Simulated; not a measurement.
# Nb3I8: further runs on the relaxed cell

An exercise on one series of results from a longer session: the logs are not shown, and one member is left open.

Computed with an electronic-structure code (DFT PBE+D3(BJ), scalar-relativistic, plane waves, PAW, unless a step's input says otherwise).

## Starting point

Symmetry: R-3m, No. 166, trigonal system. Conventional cell: a = 7.566 Å, b = 7.566 Å, c = 41.175 Å, α = 90.00°, β = 90.00°, γ = 120.00°. Around Nb (site symmetry m) lie 6 I at 2.74 to 3.02 Å and 2 Nb at 2.98 Å. I (site symmetry 3m) has 3 Nb at 3.02 Å as nearest neighbours. Around I (site symmetry 3m) lie 3 Nb at 2.74 Å. Around I (site symmetry m) lie 2 Nb at 2.91 Å. I (site symmetry m) has 2 Nb at 2.75 Å as nearest neighbours.

As a file:

```
Nb I
1.0
     3.78307    2.18416   13.72497
    -3.78307    2.18416   13.72497
     0.00000   -4.36831   13.72497
Nb I
6 16
Cartesian
  1.4898 -0.8601 17.1184
  0.0000 1.7202 17.1184
  -1.4898 -0.8601 17.1184
  -1.4898 0.8601 24.0565
  1.4898 0.8601 24.0565
  0.0000 -1.7202 24.0565
  0.0000 0.0000 8.8812
  0.0000 0.0000 32.2937
  0.0000 0.0000 14.9829
  0.0000 0.0000 26.1920
  1.9379 -1.1188 29.3105
  0.0000 2.2376 29.3105
  -1.9379 -1.1188 29.3105
  -1.9379 1.1188 11.8644
  1.9379 1.1188 11.8644
  0.0000 -2.2376 11.8644
  -1.9025 1.0984 19.0028
  0.0000 -2.1968 19.0028
  1.9025 1.0984 19.0028
  1.9025 -1.0984 22.1721
  -1.9025 -1.0984 22.1721
  0.0000 2.1968 22.1721
```

This cell was relaxed beforehand with the same method: volume 30.93 Å³/atom, gap on the mesh 0.08 eV.

The first run:

Contents of input.yaml:

```yaml
crystal:
  lattice:
    - [3.7830678241, 2.1841552266, 13.7249671889]
    - [-3.7830678241, 2.1841552266, 13.7249671889]
    - [0.0, -4.3683104533, 13.7249671889]
  atoms:
    - { symbol: Nb, position: [0.5470129474, 0.1532176343, 0.5470129474] }
    - { symbol: Nb, position: [0.5470129474, 0.5470129474, 0.1532176343] }
    - { symbol: Nb, position: [0.1532176343, 0.5470129474, 0.5470129474] }
    - { symbol: Nb, position: [0.4529870526, 0.8467823657, 0.4529870526] }
    - { symbol: Nb, position: [0.8467823657, 0.4529870526, 0.4529870526] }
    - { symbol: Nb, position: [0.4529870526, 0.4529870526, 0.8467823657] }
    - { symbol: I, position: [0.2156937527, 0.2156937527, 0.2156937527] }
    - { symbol: I, position: [0.7843062473, 0.7843062473, 0.7843062473] }
    - { symbol: I, position: [0.3638849382, 0.3638849382, 0.3638849382] }
    - { symbol: I, position: [0.6361150618, 0.6361150618, 0.6361150618] }
    - { symbol: I, position: [0.8826018656, 0.3703567701, 0.8826018656] }
    - { symbol: I, position: [0.8826018656, 0.8826018656, 0.3703567701] }
    - { symbol: I, position: [0.3703567701, 0.8826018656, 0.8826018656] }
    - { symbol: I, position: [0.1173981344, 0.6296432299, 0.1173981344] }
    - { symbol: I, position: [0.6296432299, 0.1173981344, 0.1173981344] }
    - { symbol: I, position: [0.1173981344, 0.1173981344, 0.6296432299] }
    - { symbol: I, position: [0.2938836631, 0.7967716346, 0.2938836631] }
    - { symbol: I, position: [0.2938836631, 0.2938836631, 0.7967716346] }
    - { symbol: I, position: [0.7967716346, 0.2938836631, 0.2938836631] }
    - { symbol: I, position: [0.7061163369, 0.2032283654, 0.7061163369] }
    - { symbol: I, position: [0.2032283654, 0.7061163369, 0.7061163369] }
    - { symbol: I, position: [0.7061163369, 0.7061163369, 0.2032283654] }
basis:
  ecutwfc: 420
kpoints:
  mp_grid: { grid: [6, 6, 6] }
hamiltonian:
  xc: pbesol
scf:
  occupations: { method: gaussian, width: 0.01 }
output:
  forces: true
  stress: true
  eigenvalues: true
relax:
  adjacent_minimum: "off"
  f_tol: 0.005
  max_steps: 50
  cell: { stress_tol: 0.05 }
```

Launch:

```sh
$ dft run input.yaml --threads 8 --pin off --max-ram 22528MiB --backend cpu --events-out ev --progress --plain --runs-dir out
```

Among the steps run: Relaxing with PBEsol; The cell under PBE; The cell under LDA; The cell under r2SCAN.

One of the session's tables, all rows but one given; the rest of the session is left out.

```
functional   a (Å)   b (Å)   c (Å)  volume (Å³/atom)  gap on the mesh (eV)
PBE+D3(BJ)  14.403  14.403  14.403             30.93                  0.08
    PBEsol       ?       ?       ?                 ?                     ?
       PBE  15.575  15.575  15.575             34.73                  0.07
       LDA  14.252  14.252  14.252             29.85                  0.07
    r2SCAN  15.092  15.092  15.092             33.54                  0.10
```

Estimate the missing values for PBEsol.

The run gave: a (Å): 14.619; b (Å): 14.619; c (Å): 14.619; volume (Å³/atom): 31.22; gap on the mesh (eV): 0.09. In the column «a (Å)» it lies between PBE+D3(BJ) (14.403) and r2SCAN (15.092).

The volumes rise in the order LDA, PBE+D3(BJ), PBEsol, r2SCAN, PBE, over 16.4 %. PBEsol comes nearest to the reported cell (-1.3 %), which holds thermal expansion that these runs lack. Spin-orbit coupling is left out, which matters for the bands of I.

Wall time of the runs with 22 atoms in the input, where recorded: LDA cell relaxation, 6.5 min; PBE+D3(BJ) cell relaxation, 7.5 min; PBEsol cell relaxation, 7.7 min; PBE cell relaxation, 8.1 min; r2SCAN cell relaxation, 13 min. They ran on 8 threads of Intel Xeon at 2.7 GHz. Each time covers all that its run computed. The hosts were shared, so the times are rough. The program was a development build.
